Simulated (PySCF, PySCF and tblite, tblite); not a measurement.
**C₆H₁₀F₂: a path driven as ring inversion, and NMR exchange**

Aim: the barrier and rate of ring inversion in C₆H₁₀F₂ (`F[C@H]1CC[C@H](F)CC1`), and what it does to NMR lines.

Computed with tblite 0.8.0 (tight binding) and PySCF 2.14.0 (DFT, with response routines of our own); each step states its level. Atoms count from 0 throughout.

## (1) The molecule as given

18 atoms, charge 0, multiplicity 1; geometry from: force field or distance geometry start.

Bonds of the start (Å): C1–C2 1.51, C1–C7 1.51, C1–H8 1.11, C2–C3 1.53, C2–H10 1.10, C2–H9 1.08, C3–C4 1.53, C3–H11 1.08, C3–H12 1.11, C4–C6 1.51, C4–F5 1.36, C4–H13 1.10, C6–C7 1.52, C6–H14 1.10, C6–H15 1.11, C7–H16 1.10, C7–H17 1.10, F0–C1 1.37.

## (2) GFN2-xTB relaxation, start minimum

The job: settings as JSON, then the geometry in Å.

```
{"job": {"xc": "GFN2-xTB", "basis": "xTB", "kind": "relax"}, "charge": 0, "multiplicity": 1}
F      1.844100    -1.961400    -0.431300
C      1.060500    -0.996300     0.142100
C      1.338600     0.323100    -0.545700
C      0.394200     1.427400    -0.054600
C     -1.067400     0.998700    -0.148000
F     -1.841400     1.957500     0.424300
C     -1.329700    -0.324000     0.541800
C     -0.389700    -1.415600     0.046800
H      1.366200    -0.939600     1.206100
H      2.369700     0.620500    -0.392100
H      1.203200     0.196000    -1.633300
H      0.551600     2.341700    -0.609900
H      0.622700     1.661200     1.009000
H     -1.358000     0.935300    -1.211200
H     -2.378100    -0.613400     0.395000
H     -1.209900    -0.197100     1.640400
H     -0.627700    -1.656900    -0.999200
H     -0.557600    -2.350700     0.608100
```

Started as:

```sh
OMP_NUM_THREADS=1 python ens_run.py task.json out
```

One launch serves the whole session.

What it wrote:

```text
step      E/eV     max force
  0    -746.62748    1.046
  1    -746.67915    0.219
  2    -746.68282    0.138
  3    -746.68502    0.109
  4    -746.68685    0.101
  5    -746.68847    0.093
  6    -746.68949    0.080
  7    -746.69064    0.101
  8    -746.69211    0.107
  9    -746.69362    0.081
 10    -746.69475    0.064
 11    -746.69567    0.075
 12    -746.69680    0.089
 13    -746.69814    0.099
 14    -746.69912    0.081
 15    -746.69952    0.048
 16    -746.69967    0.035
 17    -746.69980    0.032
 18    -746.69999    0.042
 19    -746.70018    0.044
 20    -746.70036    0.033
 21    -746.70052    0.031
 22    -746.70064    0.024
 23    -746.70072    0.020
 24    -746.70077    0.016
 25    -746.70081    0.012
 26    -746.70083    0.011
 27    -746.70084    0.006
 28    -746.70085    0.005
 29    -746.70085    0.005
 30    -746.70085    0.004
 31    -746.70086    0.002
```

The energy fell by 0.073 eV, and the atoms moved 0.05 Å (root mean square).

## (3) Relaxed scan, ring torsion 1 driven

The job: settings as JSON, then the geometry in Å.

```
{"job": {"xc": "GFN2-xTB", "basis": "xTB", "coordinate": [["t", [1, 2, 3, 4], 1.0]], "kind": "drive"}, "charge": 0, "multiplicity": 1}
F      1.870626    -1.972056    -0.370745
C      1.056923    -0.988341     0.162846
C      1.318020     0.325934    -0.565712
C      0.399442     1.415778    -0.024501
C     -1.057961     0.988752    -0.164797
F     -1.872342     1.972632     0.367309
C     -1.318787    -0.324856     0.564880
C     -0.400721    -1.414956     0.023470
H      1.340647    -0.910454     1.220831
H      2.362903     0.613032    -0.439695
H      1.135880     0.174934    -1.632058
H      0.560959     2.350529    -0.563234
H      0.609480     1.594762     1.032334
H     -1.340876     0.909676    -1.222939
H     -2.363784    -0.611824     0.440021
H     -1.135806    -0.173326     1.630977
H     -0.611402    -1.594333    -1.033131
H     -0.561959    -2.349567     0.562486
```

What it wrote:

```text
point  coordinate     E/eV
  0    -43.700     -746.65229
  1    -29.700     -746.54454
  2    -15.300     -746.42271
  3     -0.600     -746.33167
  4     14.500     -746.31195
  5     29.300     -746.36761
  6     43.700     -746.45843
  7     57.500     -746.52982
```

The highest point is number 4, 7.8 kcal/mol above the first.

## (4) Relaxed scan, ring torsion 4 driven

The job: settings as JSON, then the geometry in Å.

```
{"job": {"xc": "GFN2-xTB", "basis": "xTB", "coordinate": [["t", [4, 6, 7, 1], 1.0]], "kind": "drive"}, "charge": 0, "multiplicity": 1}
F      1.653505    -1.557099    -1.193056
C      1.061936    -1.073466    -0.035063
C      1.349545     0.424289     0.081056
C      0.279294     1.235810    -0.640882
C     -1.080923     1.059636     0.036234
F     -1.215288     2.015841     1.032418
C     -1.233868    -0.324464     0.673811
C     -0.439297    -1.369845    -0.100833
H      1.546844    -1.621674     0.782178
H      1.376845     0.709290     1.133131
H      2.331366     0.622843    -0.350433
H      0.213672     0.912020    -1.679948
H      0.536062     2.295800    -0.630983
H     -1.892308     1.270096    -0.671571
H     -2.286468    -0.605588     0.713421
H     -0.866534    -0.270711     1.700628
H     -0.744030    -1.360075    -1.149270
H     -0.643042    -2.365575     0.293593
```

What it wrote:

```text
point  coordinate     E/eV
  0     51.200     -746.51349
  1     37.800     -746.44439
  2     24.200     -746.37909
  3     10.200     -746.35130
  4     -3.900     -746.38327
  5    -17.700     -746.46732
  6    -31.200     -746.57139
  7    -44.300     -746.65622
  8    -57.000     -746.68493
```

The highest point is number 3, 3.7 kcal/mol above the first.

## (5) Nudged elastic band, leg 1

The job: settings as JSON, then the geometry in Å.

```
{"job": {"xc": "GFN2-xTB", "basis": "xTB", "kind": "neb"}, "charge": 0, "multiplicity": 1}
F      1.870626    -1.972056    -0.370745
C      1.056923    -0.988341     0.162846
C      1.318020     0.325934    -0.565712
C      0.399442     1.415778    -0.024501
C     -1.057961     0.988752    -0.164797
F     -1.872342     1.972632     0.367309
C     -1.318787    -0.324856     0.564880
C     -0.400721    -1.414956     0.023470
H      1.340647    -0.910454     1.220831
H      2.362903     0.613032    -0.439695
H      1.135880     0.174934    -1.632058
H      0.560959     2.350529    -0.563234
H      0.609480     1.594762     1.032334
H     -1.340876     0.909676    -1.222939
H     -2.363784    -0.611824     0.440021
H     -1.135806    -0.173326     1.630977
H     -0.611402    -1.594333    -1.033131
H     -0.561959    -2.349567     0.562486
```

What it wrote:

```text
image   E - E0 / eV
  0       0.0000
  1       0.0824
  2       0.2579
  3       0.3810
  4       0.3549
  5       0.2278
  6       0.1539
```

The highest point is number 3, 8.8 kcal/mol above the first.

## (6) Saddle search, leg 1

The job: settings as JSON, then the geometry in Å.

```
{"job": {"xc": "GFN2-xTB", "basis": "xTB", "kind": "saddle"}, "charge": 0, "multiplicity": 1}
F      1.760158    -1.939983    -0.714257
C      1.023986    -1.089902     0.097929
C      1.428358     0.352363    -0.241752
C      0.315228     1.416312    -0.352333
C     -1.129198     0.981747    -0.064013
F     -1.733060     1.974802     0.692739
C     -1.254222    -0.342655     0.674028
C     -0.456396    -1.390519    -0.085591
H      1.322198    -1.349443     1.121628
H      2.155343     0.684720     0.500316
H      1.955212     0.302168    -1.195509
H      0.345139     1.848821    -1.353152
H      0.537142     2.226089     0.343921
H     -1.713979     0.937351    -0.991690
H     -2.307187    -0.619692     0.735861
H     -0.870344    -0.236340     1.690867
H     -0.710859    -1.362676    -1.147000
H     -0.667521    -2.393162     0.288007
```

What it wrote:

```text
step      E/eV     max force
  0    -746.31985   0.0469
  1    -746.31004   0.0762
  2    -746.30912   0.0709
  3    -746.30936   0.0052
  4    -746.30936   0.0030
lowest wavenumbers (cm-1): -190.7 15.9 231.4 319.7 345.7 356.0
```

Point group C2; 1 imaginary mode, 191i cm⁻¹, carried by C3, C2, H11, H9. Steps downhill from it reached both ends.

## (7) Nudged elastic band, leg 2

The job: settings as JSON, then the geometry in Å.

```
{"job": {"xc": "GFN2-xTB", "basis": "xTB", "kind": "neb"}, "charge": 0, "multiplicity": 1}
F      1.653505    -1.557099    -1.193056
C      1.061936    -1.073466    -0.035063
C      1.349545     0.424289     0.081056
C      0.279294     1.235810    -0.640882
C     -1.080923     1.059636     0.036234
F     -1.215288     2.015841     1.032418
C     -1.233868    -0.324464     0.673811
C     -0.439297    -1.369845    -0.100833
H      1.546844    -1.621674     0.782178
H      1.376845     0.709290     1.133131
H      2.331366     0.622843    -0.350433
H      0.213672     0.912020    -1.679948
H      0.536062     2.295800    -0.630983
H     -1.892308     1.270096    -0.671571
H     -2.286468    -0.605588     0.713421
H     -0.866534    -0.270711     1.700628
H     -0.744030    -1.360075    -1.149270
H     -0.643042    -2.365575     0.293593
```

What it wrote:

```text
image   E - E0 / eV
  0       0.0000
  1       0.0708
  2       0.1748
  3       0.1778
  4       0.0474
  5      -0.0947
  6      -0.1401
```

The highest point is number 3, 4.1 kcal/mol above the first.

## (8) Saddle search, leg 2

The job: settings as JSON, then the geometry in Å.

```
{"job": {"xc": "GFN2-xTB", "basis": "xTB", "kind": "saddle"}, "charge": 0, "multiplicity": 1}
F      1.264748    -1.308462    -1.519621
C      1.080873    -1.027906    -0.169788
C      1.389301     0.443500     0.047811
C      0.309818     1.279675    -0.627981
C     -0.993920     1.117268     0.134367
F     -0.848014     1.745610     1.366798
C     -1.412119    -0.338300     0.373302
C     -0.340282    -1.442033     0.228319
H      1.814445    -1.660045     0.347298
H      1.409861     0.653977     1.117475
H      2.369961     0.668345    -0.373342
H      0.169644     0.948364    -1.656930
H      0.589115     2.334112    -0.632195
H     -1.806236     1.665358    -0.360416
H     -2.237215    -0.565264    -0.300618
H     -1.809546    -0.373675     1.389328
H     -0.672901    -2.151697    -0.531747
H     -0.277533    -1.988828     1.167940
```

What it wrote:

```text
step      E/eV     max force
  0    -746.36907   0.0524
  1    -746.35539   0.0829
  2    -746.35034   0.1423
  3    -746.35191   0.0188
  4    -746.35183   0.0073
  5    -746.35181   0.0057
  6    -746.35181   0.0000
lowest wavenumbers (cm-1): -172.3 50.5 186.2 310.6 356.5 409.4
```

Point group C2; 1 imaginary mode, 172i cm⁻¹, carried by C7, C6, H17, H14. Steps downhill from it reached both ends.

## (9) Shieldings, start: revPBE/pcSseg-1

The job: settings as JSON, then the geometry in Å.

```
{"job": {"kind": "nmr", "xc": "revPBE", "basis": "pcSseg-1", "pop": false}, "charge": 0, "multiplicity": 1}
F      1.870626    -1.972056    -0.370745
C      1.056923    -0.988341     0.162846
C      1.318020     0.325934    -0.565712
C      0.399442     1.415778    -0.024501
C     -1.057961     0.988752    -0.164797
F     -1.872342     1.972632     0.367309
C     -1.318787    -0.324856     0.564880
C     -0.400721    -1.414956     0.023470
H      1.340647    -0.910454     1.220831
H      2.362903     0.613032    -0.439695
H      1.135880     0.174934    -1.632058
H      0.560959     2.350529    -0.563234
H      0.609480     1.594762     1.032334
H     -1.340876     0.909676    -1.222939
H     -2.363784    -0.611824     0.440021
H     -1.135806    -0.173326     1.630977
H     -0.611402    -1.594333    -1.033131
H     -0.561959    -2.349567     0.562486
```

What it wrote:

```text
coarse grid: 14888 points
cycle   1  E = -433.9791921736  dE =  7.050e-01  |g| = 7.376e-01  |ddm| = 3.685e+00
cycle   2  E = -433.8439843818  dE =  1.352e-01  |g| = 1.174e+00  |ddm| = 1.788e+00
cycle   3  E = -434.0828377542  dE = -2.389e-01  |g| = 1.183e-01  |ddm| = 1.120e+00
cycle   4  E = -434.0849236137  dE = -2.086e-03  |g| = 6.047e-02  |ddm| = 1.321e-01
cycle   5  E = -434.0856963328  dE = -7.727e-04  |g| = 6.738e-03  |ddm| = 5.782e-02
cycle   6  E = -434.0857050172  dE = -8.684e-06  |g| = 2.817e-03  |ddm| = 9.537e-03
final grid: 144176 points
cycle   7  E = -434.1683158624  dE = -9.193e-05  |g| = 1.541e-02  |ddm| = 4.670e-02
cycle   8  E = -434.1681882145  dE =  1.276e-04  |g| = 2.910e-02  |ddm| = 3.690e-02
cycle   9  E = -434.1683711022  dE = -1.829e-04  |g| = 3.104e-03  |ddm| = 2.529e-02
cycle  10  E = -434.1683726513  dE = -1.549e-06  |g| = 7.000e-04  |ddm| = 3.179e-03
cycle  11  E = -434.1683727332  dE = -8.187e-08  |g| = 9.263e-05  |ddm| = 5.218e-04
cycle  12  E = -434.1683727348  dE = -1.577e-09  |g| = 3.787e-05  |ddm| = 1.193e-04
cycle  13  E = -434.1683727350  dE = -2.934e-10  |g| = 9.712e-06  |ddm| = 3.747e-05
converged SCF energy = -434.1683727350

GIAO shielding tensors (ppm)
atom      isotropic    diamagn.    paramagn.     s11        s22        s33       span
  0 F      360.825     470.469    -109.643    345.396    359.917    377.164     31.768
  1 C       86.072     244.117    -158.044     50.117     67.289    140.811     90.695
  2 C      146.892     248.880    -101.988    132.650    143.032    164.995     32.345
  3 C      146.892     248.889    -101.997    132.683    142.975    165.019     32.336
  4 C       86.069     244.122    -158.053     50.122     67.279    140.805     90.683
  5 F      360.826     470.462    -109.636    345.461    359.869    377.150     31.689
  6 C      146.901     248.883    -101.982    132.689    142.988    165.026     32.336
  7 C      146.906     248.887    -101.981    132.675    143.035    165.009     32.334
  8 H       27.017      30.662      -3.645     23.863     28.226     28.963      5.100
  9 H       29.550      29.524       0.026     25.323     28.013     35.314      9.992
 10 H       30.239      31.117      -0.877     27.532     28.892     34.294      6.762
 11 H       29.551      29.523       0.028     25.323     28.013     35.316      9.993
 12 H       30.240      31.121      -0.881     27.538     28.889     34.293      6.755
 13 H       27.018      30.662      -3.644     23.859     28.226     28.970      5.111
 14 H       29.552      29.525       0.027     25.325     28.015     35.317      9.992
 15 H       30.241      31.121      -0.880     27.539     28.890     34.295      6.756
 16 H       30.241      31.120      -0.879     27.535     28.892     34.295      6.760
 17 H       29.551      29.525       0.026     25.323     28.013     35.317      9.994
```

Run time: 35 s. Hardware: 1 thread of AMD EPYC 7B13, shared host; peak memory 0.7 GiB.

This run: HOMO -7.11 eV, LUMO 0.54 eV; dipole 0.00 D.

## (10) Shieldings, saddle of leg 1: revPBE/pcSseg-1

The job: settings as JSON, then the geometry in Å.

```
{"job": {"kind": "nmr", "xc": "revPBE", "basis": "pcSseg-1", "pop": false}, "charge": 0, "multiplicity": 1}
F      1.748600    -1.928363    -0.754977
C      1.024471    -1.097867     0.087242
C      1.428320     0.357128    -0.198948
C      0.305280     1.399392    -0.394667
C     -1.134273     0.986491    -0.049864
F     -1.699255     1.978973     0.736801
C     -1.244126    -0.341948     0.682474
C     -0.457917    -1.382414    -0.099162
H      1.329653    -1.389494     1.100720
H      2.083405     0.691234     0.606069
H      2.033691     0.335393    -1.106698
H      0.320003     1.743784    -1.429040
H      0.533951     2.266399     0.227336
H     -1.753751     0.958541    -0.955732
H     -2.294403    -0.622202     0.768675
H     -0.836247    -0.236214     1.689875
H     -0.707568    -1.327769    -1.160791
H     -0.679835    -2.391063     0.250687
```

What it wrote:

```text
coarse grid: 14888 points
cycle   1  E = -433.9631030292  dE =  6.911e-01  |g| = 7.442e-01  |ddm| = 3.700e+00
cycle   2  E = -433.8202113972  dE =  1.429e-01  |g| = 1.199e+00  |ddm| = 1.727e+00
cycle   3  E = -434.0676958009  dE = -2.475e-01  |g| = 1.229e-01  |ddm| = 1.084e+00
cycle   4  E = -434.0700186604  dE = -2.323e-03  |g| = 6.059e-02  |ddm| = 1.328e-01
cycle   5  E = -434.0708004275  dE = -7.818e-04  |g| = 7.135e-03  |ddm| = 5.760e-02
cycle   6  E = -434.0708102854  dE = -9.858e-06  |g| = 2.782e-03  |ddm| = 9.712e-03
final grid: 144176 points
cycle   7  E = -434.1525709430  dE = -8.854e-05  |g| = 1.478e-02  |ddm| = 5.214e-02
cycle   8  E = -434.1524564103  dE =  1.145e-04  |g| = 2.745e-02  |ddm| = 3.455e-02
cycle   9  E = -434.1526229098  dE = -1.665e-04  |g| = 3.052e-03  |ddm| = 2.324e-02
cycle  10  E = -434.1526243693  dE = -1.459e-06  |g| = 6.838e-04  |ddm| = 3.044e-03
cycle  11  E = -434.1526244467  dE = -7.747e-08  |g| = 8.652e-05  |ddm| = 5.645e-04
cycle  12  E = -434.1526244481  dE = -1.331e-09  |g| = 3.776e-05  |ddm| = 1.083e-04
cycle  13  E = -434.1526244484  dE = -2.982e-10  |g| = 9.395e-06  |ddm| = 3.794e-05
converged SCF energy = -434.1526244484

GIAO shielding tensors (ppm)
atom      isotropic    diamagn.    paramagn.     s11        s22        s33       span
  0 F      339.558     471.553    -131.995    288.723    356.768    373.183     84.460
  1 C       87.778     243.356    -155.578     47.664     70.479    145.190     97.525
  2 C      151.897     246.111     -94.214    123.755    156.448    175.488     51.733
  3 C      151.903     246.113     -94.211    123.757    156.466    175.485     51.729
  4 C       87.798     243.354    -155.556     47.692     70.504    145.197     97.505
  5 F      339.625     471.549    -131.924    288.831    356.871    373.173     84.343
  6 C      150.772     249.287     -98.515    137.979    150.559    163.778     25.799
  7 C      150.770     249.286     -98.516    137.963    150.567    163.778     25.815
  8 H       26.596      30.067      -3.471     24.106     26.850     28.832      4.726
  9 H       29.135      29.727      -0.592     24.368     28.689     34.349      9.981
 10 H       29.750      29.723       0.027     24.781     29.650     34.821     10.040
 11 H       29.136      29.729      -0.593     24.368     28.689     34.349      9.981
 12 H       29.752      29.725       0.027     24.783     29.651     34.823     10.040
 13 H       26.599      30.071      -3.472     24.108     26.855     28.833      4.726
 14 H       29.683      29.620       0.063     25.375     27.981     35.692     10.317
 15 H       30.514      31.433      -0.919     27.674     29.190     34.677      7.004
 16 H       30.514      31.433      -0.919     27.672     29.192     34.677      7.005
 17 H       29.682      29.620       0.062     25.374     27.981     35.691     10.318
```

Run time: 35 s. Hardware: 1 thread of AMD EPYC 7B13, shared host; peak memory 0.73 GiB.

Key values: HOMO -7.13 eV, LUMO 0.30 eV; dipole 0.17 D.

## (11) Shieldings, end: revPBE/pcSseg-1

The job: settings as JSON, then the geometry in Å.

```
{"job": {"kind": "nmr", "xc": "revPBE", "basis": "pcSseg-1", "pop": false}, "charge": 0, "multiplicity": 1}
F      0.800040    -1.334078    -1.580761
C      0.983957    -1.057335    -0.233763
C      1.411056     0.397581    -0.074518
C      0.297794     1.346601    -0.514935
C     -0.997558     1.055240     0.234444
F     -0.817001     1.331231     1.582057
C     -1.422969    -0.399850     0.073066
C     -0.310216    -1.347023     0.518113
H      1.783640    -1.734102     0.094839
H      1.649078     0.569789     0.975913
H      2.307292     0.581398    -0.669082
H      0.108597     1.224062    -1.582104
H      0.600482     2.378712    -0.331620
H     -1.796752     1.731807    -0.096054
H     -1.655470    -0.572082    -0.978601
H     -2.321759    -0.584680     0.663205
H     -0.612712    -2.379933     0.339268
H     -0.120866    -1.219527     1.584658
```

What it wrote:

```text
coarse grid: 14888 points
cycle   1  E = -433.9779847530  dE =  7.015e-01  |g| = 7.473e-01  |ddm| = 3.698e+00
cycle   2  E = -433.8153395803  dE =  1.626e-01  |g| = 1.229e+00  |ddm| = 1.706e+00
cycle   3  E = -434.0852155745  dE = -2.699e-01  |g| = 1.165e-01  |ddm| = 1.116e+00
cycle   4  E = -434.0872741026  dE = -2.059e-03  |g| = 5.675e-02  |ddm| = 1.301e-01
cycle   5  E = -434.0879275527  dE = -6.535e-04  |g| = 7.935e-03  |ddm| = 5.355e-02
cycle   6  E = -434.0879411461  dE = -1.359e-05  |g| = 9.871e-04  |ddm| = 9.037e-03
cycle   7  E = -434.0879413145  dE = -1.684e-07  |g| = 1.949e-04  |ddm| = 9.819e-04
final grid: 144176 points
cycle   8  E = -434.1702963243  dE = -1.031e-04  |g| = 1.508e-02  |ddm| = 4.766e-02
cycle   9  E = -434.1701861115  dE =  1.102e-04  |g| = 2.699e-02  |ddm| = 3.522e-02
cycle  10  E = -434.1703519761  dE = -1.659e-04  |g| = 2.801e-03  |ddm| = 2.301e-02
cycle  11  E = -434.1703531144  dE = -1.138e-06  |g| = 8.700e-04  |ddm| = 2.941e-03
cycle  12  E = -434.1703532374  dE = -1.229e-07  |g| = 7.900e-05  |ddm| = 7.413e-04
cycle  13  E = -434.1703532386  dE = -1.236e-09  |g| = 2.296e-05  |ddm| = 9.770e-05
cycle  14  E = -434.1703532387  dE = -8.083e-11  |g| = 1.083e-05  |ddm| = 2.453e-05
converged SCF energy = -434.1703532387

GIAO shielding tensors (ppm)
atom      isotropic    diamagn.    paramagn.     s11        s22        s33       span
  0 F      380.203     475.756     -95.554    321.620    405.957    413.031     91.410
  1 C       89.928     242.683    -152.755     52.142     71.775    145.867     93.725
  2 C      152.153     247.926     -95.774    138.563    149.715    168.179     29.616
  3 C      152.143     247.922     -95.779    138.542    149.699    168.188     29.646
  4 C       89.918     242.674    -152.757     52.139     71.764    145.850     93.711
  5 F      380.182     475.755     -95.573    321.651    405.932    412.963     91.312
  6 C      152.208     247.950     -95.742    138.626    149.786    168.213     29.587
  7 C      152.203     247.945     -95.742    138.605    149.821    168.182     29.577
  8 H       26.617      29.192      -2.574     23.516     26.034     30.302      6.785
  9 H       29.740      30.721      -0.982     26.465     28.306     34.448      7.983
 10 H       29.856      29.350       0.506     25.546     27.961     36.061     10.515
 11 H       29.739      30.719      -0.979     26.464     28.309     34.446      7.982
 12 H       29.857      29.342       0.515     25.548     27.962     36.061     10.513
 13 H       26.617      29.174      -2.556     23.516     26.037     30.299      6.782
 14 H       29.733      30.719      -0.986     26.450     28.326     34.423      7.974
 15 H       29.861      29.336       0.525     25.543     27.965     36.074     10.531
 16 H       29.860      29.343       0.517     25.547     27.960     36.074     10.528
 17 H       29.736      30.721      -0.985     26.455     28.322     34.431      7.976
```

Wall time 37 s (1 thread of AMD EPYC 7B13, shared host); peak memory 0.73 GiB.

This run: HOMO -7.03 eV, LUMO 0.58 eV; dipole 0.00 D.

[end of part 1 of 2]
